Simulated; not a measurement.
# SrAgH: a trial structure relaxed, part 2 of 3

Where does SrAgH go from the start given, KLiTe type (P4/nmm, No. 129)?

DFT PBE, scalar-relativistic, plane waves, PAW. The steps go on from the part before.

### 3 Rough relaxation on the coarse mesh (candidate A)

Contents of input.yaml:

```yaml
crystal:
  lattice:
    - [4.2306935445, 0.0, 0.0]
    - [0.0, 4.2306935445, 0.0]
    - [0.0, 0.0, 6.7469026829]
  atoms:
    - { symbol: Sr, position: [0.5, 0.0, 0.67] }
    - { symbol: Sr, position: [0.0, 0.5, 0.33] }
    - { symbol: Ag, position: [0.0, 0.0, 0.0] }
    - { symbol: Ag, position: [0.5, 0.5, 0.0] }
    - { symbol: H, position: [0.5, 0.0, 0.2056] }
    - { symbol: H, position: [0.0, 0.5, 0.7944] }
basis:
  ecutwfc: 420
kpoints:
  mp_grid: { grid: [4, 4, 4] }
hamiltonian:
  xc: pbe
scf:
  occupations: { method: gaussian, width: 0.1 }
  lower_state_search: "off"
output:
  forces: true
  stress: true
  eigenvalues: true
relax:
  adjacent_minimum: "off"
  f_tol: 0.04
  max_steps: 70
  cell: { stress_tol: 0.4 }
```

On the command line:

```bash
dft run input.yaml --threads 1 --pin off --max-ram 2560MiB --backend cpu --events-out ev --progress --plain --runs-dir out
```

Output:

```text
Warning: RAYON_NUM_THREADS=1 ignored (pool sized by the plan → 1); use --threads N
Engine: dft, aarch64-unknown-linux-gnu
Pseudopotentials: kind: paw
Pseudopotential: Sr, paw, valence charge 10, recommended cutoff 420 eV (normal), Sr.paw
Pseudopotential: Ag, paw, valence charge 19, recommended cutoff 420 eV (normal), Ag.paw
Pseudopotential: H, paw, valence charge 1, recommended cutoff 420 eV (normal), H.paw
Functional definition: PBE
  parameter kappa = 0.804
  parameter beta = 0.06672455060314922
  exchange = pbe_x(kappa = kappa, mu = beta*pi^2/3)
  correlation = pbe_c(beta = beta)
Crystal: 6 atoms, lattice volume = 120.761 Å³
Basis set: ecut = 420 eV, 2323 PW (Γ), exchange–correlation on 60×60×96 points (8 copies of the dense FFT grid, shifted against one another)
Bands: 36, of which v1, the nominal top of the filled ones, is band 30 counted from 1 (29 counted from 0)
Symmetry: 16 space group operations
Space group: P4/nmm (ITA 129), of the structure as read, at distance tolerance 4.9e-5 Å
k-points: 18 of 64
Non-local potential: Sr, projectors of the file, l = 0: 3, l = 1: 2, l = 2: 2
Non-local potential: Ag, projectors of the file, l = 0: 3, l = 1: 2, l = 2: 2, l = 3: 1
Non-local potential: H, projectors of the file, l = 0: 2, l = 1: 1
PAW form: soft (Blöchl's): semilocal exchange-correlation on the pseudo side does not see the compensation charge
PAW one-centre angular grid: Sr, 110 points (default); XC on 64 Gauss nodes
PAW one-centre angular grid: Ag, 590 points (default); XC on 64 Gauss nodes
PAW one-centre angular grid: H, 110 points (default); XC on 64 Gauss nodes
Initial density: superposition of atomic densities (neutral atoms: chi_scale 0, normalization atom), corrected by the library's trained network
Initial wavefunctions: pseudopotential atomic-orbital guess
Functional: x = pbe(κ = 0.804, μ = 0.2195149727645171), c = pbe(β = 0.06672455060314922)
SCF iter   1: F=—  HF=-22299.437187 eV  |F-HF|=—  |Δ(HF+E_count)|=         —  Δρ=1.99e-3  dr2=9.49e-3  ethr=1.77e-3  ⟨swp⟩=8.3  Hψ=3063  notcnv=0
preconditioner: auto → Kerker (q_TF=auto, 2.428 Å⁻¹)  [metal: Δε(μ)=0.034 eV  Ē_g=10.099 eV  σ=0.100 eV  W_gap=0.19  n_scr=36 (ndim 8)  ℏωp=21.4 eV  f_vac=0.000  D(μ)=5.95/eV (n_scr^D=50)]
SCF iter   2: F=—  HF=-22299.442361 eV  |F-HF|=—  |Δ(HF+E_count)|=   5.17e-3  Δρ=1.59e-3  dr2=4.83e-3  ethr=1.58e-5  ⟨swp⟩=2.1  Hψ=1048  notcnv=0  defer=1
SCF iter   3: F=—  HF=-22299.442063 eV  |F-HF|=—  |Δ(HF+E_count)|=   2.98e-4  Δρ=9.21e-4  dr2=1.85e-3  ethr=8.05e-6  ⟨swp⟩=2.2  Hψ=881  notcnv=0  defer=1
SCF iter   4: F=—  HF=-22299.441841 eV  |F-HF|=—  |Δ(HF+E_count)|=   2.22e-4  Δρ=2.91e-4  dr2=3.44e-4  ethr=3.08e-6  ⟨swp⟩=2.3  Hψ=993  notcnv=0  defer=1
SCF iter   5: F=—  HF=-22299.441857 eV  |F-HF|=—  |Δ(HF+E_count)|=   1.62e-5  Δρ=2.71e-4  dr2=2.15e-4  ethr=5.74e-7  ⟨swp⟩=1.3  Hψ=721  notcnv=0  defer=1
SCF iter   6: F=—  HF=-22299.441832 eV  |F-HF|=—  |Δ(HF+E_count)|=   2.49e-5  Δρ=6.50e-5  dr2=1.61e-5  ethr=3.59e-7  ⟨swp⟩=1.9  Hψ=726  notcnv=0  defer=1
SCF iter   7: F=—  HF=-22299.441834 eV  |F-HF|=—  |Δ(HF+E_count)|=   1.27e-6  Δρ=1.86e-5  dr2=8.06e-7  ethr=2.68e-8  ⟨swp⟩=1.9  Hψ=667  notcnv=0  defer=1
SCF iter   8: F=—  HF=-22299.441834 eV  |F-HF|=—  |Δ(HF+E_count)|=   1.04e-8  Δρ=1.31e-5  dr2=5.51e-7  ethr=1.34e-9  ⟨swp⟩=2.3  Hψ=1030  notcnv=0  defer=1
SCF iter   9: F=—  HF=-22299.441834 eV  |F-HF|=—  |Δ(HF+E_count)|=   4.45e-8  Δρ=7.05e-6  dr2=1.78e-7  ethr=9.18e-10  ⟨swp⟩=1.0  Hψ=626  notcnv=0  defer=1
SCF iter  10: F=-22299.441834 eV  HF=-22299.441834 eV  |F-HF|=5.86e-9  |Δ(HF+E_count)|=   2.29e-8  Δρ=1.49e-6  dr2=6.40e-9  ethr=1.67e-10  ⟨swp⟩=8.3  Hψ=2501  notcnv=0
SCF 1 converged in 10 iterations: F = -22299.441834 eV  dr2 = 6.40e-9
relax step   1: F+E_penalty+E_count = -22299.44183362 eV  Δ(F+E_penalty+E_count) = +0.000e0 eV  max|allowed force component| = 5.952e-1 eV/Å  Δτ_max = 0.0000 Å  P = +3.800 GPa  Ω = 120.761 Å³  (10 SCF iters, dr2 threshold 1.00e-7 eV, accepted)
Crystal: 6 atoms, lattice volume = 130.505 Å³
Basis set: ecut = 420 eV, 2551 PW (Γ), exchange–correlation on 60×60×96 points (8 copies of the dense FFT grid, shifted against one another)
Initial density: handed on by an earlier stage of this run
Initial wavefunctions: those handed on with the density
iter 1 solved again at ethr=2.32e-3 eV; its pass at ethr=3.10e-3 eV (dr2=1.39e0 eV) is discarded
SCF iter   1: F=—  HF=-22300.218337 eV  |F-HF|=—  |Δ(HF+E_count)|=         —  Δρ=1.44e-2  dr2=1.39e0  ethr=2.32e-3  ⟨swp⟩=1.0  Hψ=3369  notcnv=0
preconditioner: auto → Kerker (q_TF=auto, 2.397 Å⁻¹)  [metal: Δε(μ)=0.133 eV  Ē_g=10.260 eV  σ=0.100 eV  W_gap=0.49  n_scr=36 (ndim 8)  ℏωp=20.6 eV  f_vac=0.000  D(μ)=2.61/eV (n_scr^D=16)]
SCF iter   2: F=—  HF=-22300.065495 eV  |F-HF|=—  |Δ(HF+E_count)|=   1.53e-1  Δρ=7.20e-3  dr2=4.69e-1  ethr=2.32e-3  ⟨swp⟩=2.2  Hψ=692  notcnv=0
SCF iter   3: F=—  HF=-22299.996054 eV  |F-HF|=—  |Δ(HF+E_count)|=   6.94e-2  Δρ=2.85e-3  dr2=7.51e-2  ethr=7.81e-4  ⟨swp⟩=2.6  Hψ=871  notcnv=0  defer=20
SCF iter   4: F=—  HF=-22299.987310 eV  |F-HF|=—  |Δ(HF+E_count)|=   8.74e-3  Δρ=1.25e-3  dr2=3.74e-3  ethr=1.25e-4  ⟨swp⟩=2.1  Hψ=719  notcnv=0  defer=20
SCF iter   5: F=—  HF=-22299.987257 eV  |F-HF|=—  |Δ(HF+E_count)|=   5.34e-5  Δρ=5.04e-4  dr2=1.35e-3  ethr=6.23e-6  ⟨swp⟩=2.0  Hψ=855  notcnv=0  defer=20
SCF iter   6: F=—  HF=-22299.987161 eV  |F-HF|=—  |Δ(HF+E_count)|=   9.57e-5  Δρ=2.02e-4  dr2=1.72e-4  ethr=2.25e-6  ⟨swp⟩=1.4  Hψ=638  notcnv=0  defer=20
SCF iter   7: F=—  HF=-22299.987145 eV  |F-HF|=—  |Δ(HF+E_count)|=   1.63e-5  Δρ=3.46e-5  dr2=2.72e-6  ethr=2.86e-7  ⟨swp⟩=2.4  Hψ=866  notcnv=0  defer=19
SCF iter   8: F=-22299.987145 eV  HF=-22299.987146 eV  |F-HF|=1.37e-7  |Δ(HF+E_count)|=   5.86e-7  Δρ=9.68e-6  dr2=2.91e-7  ethr=1.00e-9  ⟨swp⟩=10.7  Hψ=3060  notcnv=0
SCF 2 converged in 8 iterations: F = -22299.987145 eV  dr2 = 2.91e-7
relax step   2: F+E_penalty+E_count = -22299.98714538 eV  Δ(F+E_penalty+E_count) = -5.453e-1 eV  max|allowed force component| = 8.599e-1 eV/Å  Δτ_max = 0.1964 Å  P = +0.697 GPa  Ω = 130.505 Å³  energy of the carried Pulay correction = -2.759e-3 eV  (8 SCF iters, dr2 threshold 6.00e-7 eV, accepted)
Crystal: 6 atoms, lattice volume = 131.886 Å³
Basis set: ecut = 420 eV, 2553 PW (Γ), exchange–correlation on 60×60×96 points (8 copies of the dense FFT grid, shifted against one another)
iter 1 solved again at ethr=5.95e-5 eV; its pass at ethr=3.10e-3 eV (dr2=3.57e-2 eV) is discarded
SCF iter   1: F=—  HF=-22300.464853 eV  |F-HF|=—  |Δ(HF+E_count)|=         —  Δρ=4.46e-3  dr2=3.56e-2  ethr=5.95e-5  ⟨swp⟩=2.3  Hψ=3532  notcnv=0
preconditioner: auto → Kerker (q_TF=auto, 2.393 Å⁻¹)  [metal: Δε(μ)=0.051 eV  Ē_g=10.000 eV  σ=0.100 eV  W_gap=0.28  n_scr=36 (ndim 8)  ℏωp=20.4 eV  f_vac=0.000  D(μ)=4.67/eV (n_scr^D=36)]
SCF iter   2: F=—  HF=-22300.460289 eV  |F-HF|=—  |Δ(HF+E_count)|=   4.56e-3  Δρ=2.60e-3  dr2=1.17e-2  ethr=5.93e-5  ⟨swp⟩=1.6  Hψ=675  notcnv=0
SCF iter   3: F=—  HF=-22300.458712 eV  |F-HF|=—  |Δ(HF+E_count)|=   1.58e-3  Δρ=1.52e-3  dr2=3.79e-3  ethr=1.95e-5  ⟨swp⟩=2.1  Hψ=850  notcnv=0
SCF iter   4: F=—  HF=-22300.458056 eV  |F-HF|=—  |Δ(HF+E_count)|=   6.57e-4  Δρ=3.86e-4  dr2=2.57e-4  ethr=6.32e-6  ⟨swp⟩=2.0  Hψ=1073  notcnv=0
SCF iter   5: F=—  HF=-22300.458054 eV  |F-HF|=—  |Δ(HF+E_count)|=   1.20e-6  Δρ=1.18e-4  dr2=2.11e-5  ethr=4.28e-7  ⟨swp⟩=2.0  Hψ=757  notcnv=0
SCF iter   6: F=—  HF=-22300.458057 eV  |F-HF|=—  |Δ(HF+E_count)|=   2.36e-6  Δρ=2.70e-5  dr2=1.43e-6  ethr=3.51e-8  ⟨swp⟩=2.0  Hψ=904  notcnv=0
SCF iter   7: F=-22300.458057 eV  HF=-22300.458057 eV  |F-HF|=8.40e-8  |Δ(HF+E_count)|=   3.04e-7  Δρ=9.99e-6  dr2=1.51e-7  ethr=1.00e-9  ⟨swp⟩=6.7  Hψ=2674  notcnv=0
SCF 3 converged in 7 iterations: F = -22300.458057 eV  dr2 = 1.51e-7
relax step   3: F+E_penalty+E_count = -22300.45805699 eV  Δ(F+E_penalty+E_count) = -4.709e-1 eV  max|allowed force component| = 8.571e-1 eV/Å  Δτ_max = 0.1954 Å  P = -0.048 GPa  Ω = 131.886 Å³  energy of the carried Pulay correction = -3.132e-3 eV  (7 SCF iters, dr2 threshold 6.00e-7 eV, accepted)
[... from here on, the SCF cycles and remarks between the steps are left out ...]
relax step   4: F+E_penalty+E_count = -22300.92623377 eV  Δ(F+E_penalty+E_count) = -4.682e-1 eV  max|allowed force component| = 7.989e-1 eV/Å  Δτ_max = 0.1952 Å  P = -0.610 GPa  Ω = 132.596 Å³  energy of the carried Pulay correction = -3.323e-3 eV  (7 SCF iters, dr2 threshold 6.00e-7 eV, accepted)
relax step   5: F+E_penalty+E_count = -22301.40328073 eV  Δ(F+E_penalty+E_count) = -4.770e-1 eV  max|allowed force component| = 6.306e-1 eV/Å  Δτ_max = 0.1950 Å  P = -0.810 GPa  Ω = 130.868 Å³  energy of the carried Pulay correction = -2.857e-3 eV  (7 SCF iters, dr2 threshold 6.00e-7 eV, accepted)
relax step   6: F+E_penalty+E_count = -22301.85656052 eV  Δ(F+E_penalty+E_count) = -4.533e-1 eV  max|allowed force component| = 4.554e-1 eV/Å  Δτ_max = 0.1950 Å  P = -0.316 GPa  Ω = 127.419 Å³  energy of the carried Pulay correction = -1.908e-3 eV  (7 SCF iters, dr2 threshold 6.00e-7 eV, accepted)
relax step   7: F+E_penalty+E_count = -22302.23431930 eV  Δ(F+E_penalty+E_count) = -3.778e-1 eV  max|allowed force component| = 2.120e-1 eV/Å  Δτ_max = 0.1872 Å  P = +0.510 GPa  Ω = 123.955 Å³  energy of the carried Pulay correction = -9.282e-4 eV  (7 SCF iters, dr2 threshold 6.00e-7 eV, accepted)
relax step   8: F+E_penalty+E_count = -22302.37606565 eV  Δ(F+E_penalty+E_count) = -1.417e-1 eV  max|allowed force component| = 4.901e-1 eV/Å  Δτ_max = 0.1187 Å  P = +1.125 GPa  Ω = 122.154 Å³  energy of the carried Pulay correction = -4.077e-4 eV  (8 SCF iters, dr2 threshold 6.00e-7 eV, accepted)
relax step   9: F+E_penalty+E_count = -22302.28763040 eV  Δ(F+E_penalty+E_count) = +8.844e-2 eV  max|allowed force component| = 6.183e-1 eV/Å  Δτ_max = 0.1095 Å  P = -0.073 GPa  Ω = 123.536 Å³  energy of the carried Pulay correction = -8.079e-4 eV  (8 SCF iters, dr2 threshold 6.00e-7 eV, rejected (line search))
relax step  10: F+E_penalty+E_count = -22302.41267012 eV  Δ(F+E_penalty+E_count) = -3.660e-2 eV  max|allowed force component| = 3.668e-2 eV/Å  Δτ_max = 0.0538 Å  P = -0.882 GPa  Ω = 126.371 Å³  energy of the carried Pulay correction = -1.615e-3 eV  (10 SCF iters, accepted)
relax step  11: F+E_penalty+E_count = -22302.42034376 eV  Δ(F+E_penalty+E_count) = -7.674e-3 eV  max|allowed force component| = 2.372e-2 eV/Å  Δτ_max = 0.0153 Å  P = +0.149 GPa  Ω = 123.926 Å³  energy of the carried Pulay correction = -9.201e-4 eV  (7 SCF iters, dr2 threshold 6.00e-7 eV, accepted)
relax step  12: F+E_penalty+E_count = -22302.54632640 eV  Δ(F+E_penalty+E_count) = -1.260e-1 eV  max|allowed force component| = 3.122e-2 eV/Å  Δτ_max = 0.0000 Å  P = +1.539 GPa  Ω = 123.926 Å³  stress off target by 4.12e0 GPa  SCF on the basis re-selected at this cell (its energy is not comparable with the rows above)  (7 SCF iters)
relax step  13: F+E_penalty+E_count = -22302.60604170 eV  Δ(F+E_penalty+E_count) = -5.972e-2 eV  max|allowed force component| = 4.091e-2 eV/Å  Δτ_max = 0.0111 Å  P = +0.659 GPa  Ω = 126.802 Å³  energy of the carried Pulay correction = -9.248e-4 eV  (7 SCF iters, dr2 threshold 6.00e-7 eV, accepted)
relax step  14: F+E_penalty+E_count = -22302.61219664 eV  Δ(F+E_penalty+E_count) = -6.155e-3 eV  max|allowed force component| = 6.156e-2 eV/Å  Δτ_max = 0.0471 Å  P = -0.139 GPa  Ω = 129.896 Å³  energy of the carried Pulay correction = -1.984e-3 eV  (8 SCF iters, dr2 threshold 6.00e-7 eV, accepted)
relax step  15: F+E_penalty+E_count = -22302.61556793 eV  Δ(F+E_penalty+E_count) = -3.371e-3 eV  max|allowed force component| = 8.841e-3 eV/Å  Δτ_max = 0.0272 Å  P = -0.031 GPa  Ω = 129.324 Å³  energy of the carried Pulay correction = -1.783e-3 eV  (7 SCF iters, dr2 threshold 2.37e-7 eV, accepted)
iter 1 solved again at ethr=1.54e-6 eV; its pass at ethr=3.10e-3 eV (dr2=9.25e-4 eV) is discarded
SCF iter   1: F=—  HF=-22302.617073 eV  |F-HF|=—  |Δ(HF+E_count)|=         —  Δρ=1.73e-4  dr2=3.03e-6  ethr=1.54e-6  ⟨swp⟩=3.4  Hψ=4781  notcnv=0
eigensolver tolerance schedule: the retry pair's looser diagonalisation over-reported the residual by 304.30 of it (diagonalisation noise at 0.18 of the residual, at the tolerance the schedule requests for it); recorded, not acted on — ethr = c·dr2/N_el stays at c = 1.0e-1
preconditioner: auto → Kerker (q_TF=auto, 2.401 Å⁻¹)  [metal: Δε(μ)=0.070 eV  Ē_g=10.268 eV  σ=0.100 eV  W_gap=0.34  n_scr=30 (ndim 8)  ℏωp=20.7 eV  f_vac=0.000  D(μ)=3.62/eV (n_scr^D=26)]
SCF iter   2: F=—  HF=-22302.617266 eV  |F-HF|=—  |Δ(HF+E_count)|=   1.93e-4  Δρ=8.80e-5  dr2=7.77e-7  ethr=5.05e-9  ⟨swp⟩=2.4  Hψ=1209  notcnv=0
SCF iter   3: F=—  HF=-22302.617353 eV  |F-HF|=—  |Δ(HF+E_count)|=   8.68e-5  Δρ=1.17e-5  dr2=1.03e-7  ethr=1.29e-9  ⟨swp⟩=2.0  Hψ=862  notcnv=0
SCF iter   4: F=—  HF=-22302.617354 eV  |F-HF|=—  |Δ(HF+E_count)|=   9.14e-7  Δρ=2.38e-6  dr2=3.67e-8  ethr=1.72e-10  ⟨swp⟩=2.5  Hψ=1034  notcnv=0
SCF iter   5: F=—  HF=-22302.617354 eV  |F-HF|=—  |Δ(HF+E_count)|=   1.40e-8  Δρ=1.14e-6  dr2=4.85e-9  ethr=6.12e-11  ⟨swp⟩=2.0  Hψ=780  notcnv=0
SCF iter   6: F=-22302.617354 eV  HF=-22302.617354 eV  |F-HF|=3.64e-11  |Δ(HF+E_count)|=  3.02e-10  Δρ=5.74e-7  dr2=4.39e-10  ethr=6.40e-12  ⟨swp⟩=5.6  Hψ=2476  notcnv=0
SCF 16 converged in 6 iterations: F = -22302.617354 eV  dr2 = 4.39e-10
relax step  16: F+E_penalty+E_count = -22302.61735400 eV  Δ(F+E_penalty+E_count) = -1.786e-3 eV  max|allowed force component| = 8.693e-3 eV/Å  Δτ_max = 0.0000 Å  P = -0.036 GPa  Ω = 129.324 Å³  stress off target by 5.95e-2 GPa  SCF on the basis re-selected at this cell (its energy is not comparable with the rows above)  (6 SCF iters)
basis re-selected at this cell: Δ(F+E_penalty+E_count) = -1.786e-3 eV, ΔP = -0.006 GPa vs the last step (what re-selecting the basis moved, of the pressure what is left beyond the Pulay correction that the steps carried, after the strain that the cell walked since its last selection, with what the two solves' SCF thresholds leave and, on support functions, any second-order correction that the steps lacked; it is no measure of the basis error at this ecutwfc). This SCF's stress stands 5.95e-2 GPa from its target on what of the cell is left free (relax.cell.stress_tol is 4.00e-1 GPa) and its largest allowed force component is 8.69e-3 eV/Å (relax.f_tol is 4.00e-2 eV/Å): within both
SCF converged after 6 iterations
Free energy (F): -22302.617354 eV
Harris-Foulkes:  -22302.617354 eV  (|F-HF|=3.64e-11)
Internal energy: -22302.599234 eV  (E = F + TS)
E sigma→0 (E₀):  -22302.608294 eV
Entropy (-TS):   -0.018120 eV (-3.020 meV/atom)
Fermi energy:    9.352606 eV
--- Per-component energies (eV) ---
  E_band       = -963.121971
  E_kinetic    = 1568.517709
  E_local      = -11415.418148  (includes V_loc(G=0)·N_el)
  E_nonlocal   = 564.972689
  E_hartree    = 5019.396397
  E_xc         = -733.387328
  E_vxc        = -815.750615  (∫ρ·V_xc dr)
  E_paw        = -13193.187699  (= ΣΔE_a)
  E_vpaw       = -904.235117  (= ΣTr[D̂ρ^β])
  E_aug_tail   = -0.001543  (compensation charges beyond the density's cutoff)
  E_ewald      = -4113.491312
  E_smearing   = -0.018120  (= −TS)
  E_closure    = -0.000000  (closes the sum)
  Σ components = -22302.617354   (vs F -22302.617354, Δ=0.00e0)
--- Forces (eV/Å), atoms counted from 1 ---
  atom   1  Sr     0.00000000     0.00000000     0.00869257
  atom   2  Sr    -0.00000000     0.00000000    -0.00869257
  atom   3  Ag     0.00000000     0.00000000     0.00000000
  atom   4  Ag     0.00000000     0.00000000     0.00000000
  atom   5  H      0.00000000     0.00000000     0.00403378
  atom   6  H      0.00000000     0.00000000    -0.00403378
  max |Σ_I F_I| component: 8.67e-19 eV/Å
--- Stress (GPa, compression-positive) ---
       -0.024699       0.000000       0.000000
        0.000000      -0.024699       0.000000
        0.000000       0.000000      -0.059475
  P = ⅓ Tr σ = -0.0363 GPa (-0.363 kbar)
--- Band table (eV; the first three rows and the last of 18) ---
  k-point 0: bands = ["-82.9219", "-82.8893", "-46.4565", "-46.4565", "-46.4080", "-46.3723", "-46.2798", "-46.2798", "-27.1026", "-27.0920", "-9.1258", "-9.0148", "-9.0148", "-8.9890", "-8.9890", "-8.9781", "2.7998", "3.0236", "3.1021", "3.3975", "4.2130", "4.2130", "5.0653", "5.1235", "5.2969", "5.5520", "5.5520", "6.1899", "7.0206", "8.4667", "10.1519", "10.5313", "10.7367", "12.2181", "12.2181", "13.8985"]
  k-point 1: bands = ["-82.9219", "-82.8893", "-46.4565", "-46.4565", "-46.4080", "-46.3723", "-46.2798", "-46.2798", "-27.1025", "-27.0921", "-9.1225", "-9.0151", "-9.0151", "-8.9887", "-8.9887", "-8.9817", "2.8592", "3.0236", "3.1027", "3.4297", "4.2127", "4.2127", "4.5575", "5.2978", "5.5018", "5.5521", "5.5521", "6.1899", "7.0206", "8.5564", "10.0516", "10.6499", "10.9374", "12.3657", "12.3657", "13.4157"]
  k-point 2: bands = ["-82.9219", "-82.8893", "-46.4565", "-46.4565", "-46.4080", "-46.3723", "-46.2798", "-46.2798", "-27.1024", "-27.0922", "-9.1190", "-9.0153", "-9.0153", "-8.9885", "-8.9885", "-8.9854", "2.9234", "3.0236", "3.1025", "3.4881", "4.2123", "4.2123", "4.2607", "5.2988", "5.5523", "5.5523", "5.6380", "6.1899", "7.0206", "8.6465", "9.9809", "10.7391", "11.2407", "12.7429", "12.7429", "12.8428"]
  k-point 17: bands = ["-82.9055", "-82.9055", "-46.4763", "-46.4763", "-46.3899", "-46.3899", "-46.2641", "-46.2641", "-27.0533", "-27.0533", "-9.3074", "-9.3074", "-9.2621", "-9.2621", "-8.9718", "-8.9718", "3.5017", "3.5017", "3.7258", "3.7258", "5.1071", "5.1071", "5.1582", "5.1582", "5.2905", "5.2905", "5.7084", "5.7084", "9.1197", "9.1197", "9.7043", "9.7043", "10.6042", "10.6042", "11.6317", "11.6317"]
--- Relaxed structure (14 steps of the walk, 13 accepted, 2 SCFs on fresh bases) ---
  F+E_penalty+E_count = -22302.61735400 eV   max|allowed force component| = 8.693e-3 eV/Å   (the final SCF, on the basis selected at the relaxed cell)
  cell:  # Å, volume = 129.3237 Å³
    - [3.795688644028969, 1.2569443233698588e-33, 0.0]
    - [5.975636947168181e-34, 3.795688644028969, 0.0]
    - [0.0, 0.0, 8.976294110644686]
  atoms:
    - { symbol: Sr, position: [0.5, 3.756519694927598e-36, 0.6852193887838731] }
    - { symbol: Sr, position: [5.6255179060626924e-36, 0.5, 0.314780611216127] }
    - { symbol: Ag, position: [-4.60321848809891e-35, 1.8004621023025798e-36, 2.5711405032911714e-19] }
    - { symbol: Ag, position: [0.5, 0.5, 2.571140503291173e-19] }
    - { symbol: H, position: [0.5, -3.9343431124389766e-36, 0.40503053807902484] }
    - { symbol: H, position: [3.274358907654598e-35, 0.5, 0.594969461920975] }
```

It took 2.5 min on 1 thread of Arm Neoverse N1, shared host; peak memory 0.4 GiB.

Relaxation path:

```
step  E - E(step 1) (eV/cell)  largest force component (eV/Å)  pressure (GPa)  volume (Å³)
   1                   0.0000                          0.5952            3.80       120.76
   2                  -0.5453                          0.8599            0.70       130.51
   3                  -1.0162                          0.8571           -0.05       131.89
   4                  -1.4844                          0.7989           -0.61       132.60
   5                  -1.9614                          0.6306           -0.81       130.87
   6                  -2.4147                          0.4554           -0.32       127.42
   7                  -2.7925                          0.2120            0.51       123.95
   8                  -2.9342                          0.4901            1.12       122.15
   9                  -2.8458                          0.6183           -0.07       123.54
  10                  -2.9708                          0.0367           -0.88       126.37
  11                  -2.9785                          0.0237            0.15       123.93
  12                  -3.1045                          0.0312            1.54       123.93
  13                  -3.1642                          0.0409            0.66       126.80
  14                  -3.1704                          0.0616           -0.14       129.90
  15                  -3.1737                          0.0088           -0.03       129.32
  16                  -3.1755                          0.0087           -0.04       129.32
```

Step 1 is the start. Steps 12, 16 each repeat the geometry before them on a plane-wave basis chosen anew, so the energy can jump there without any move. Step 9 was tried and not accepted.

|  | before | after | change |
| --- | --- | --- | --- |
| a (Å) | 4.231 | 3.796 | -10.3 % |
| b (Å) | 4.231 | 3.796 | -10.3 % |
| c (Å) | 6.747 | 8.976 | +33.0 % |
| volume (Å³/atom) | 20.13 | 21.55 | +7.1 % |
| shortest distance (Å) | 2.530 | 2.515 | -0.6 % |
| space group (0.01 Å) | P4/nmm | P4/nmm | same |

The run keeps the 16 symmetry operations of the start, so it could not have lowered the symmetry.

[end of part 2 of 3]
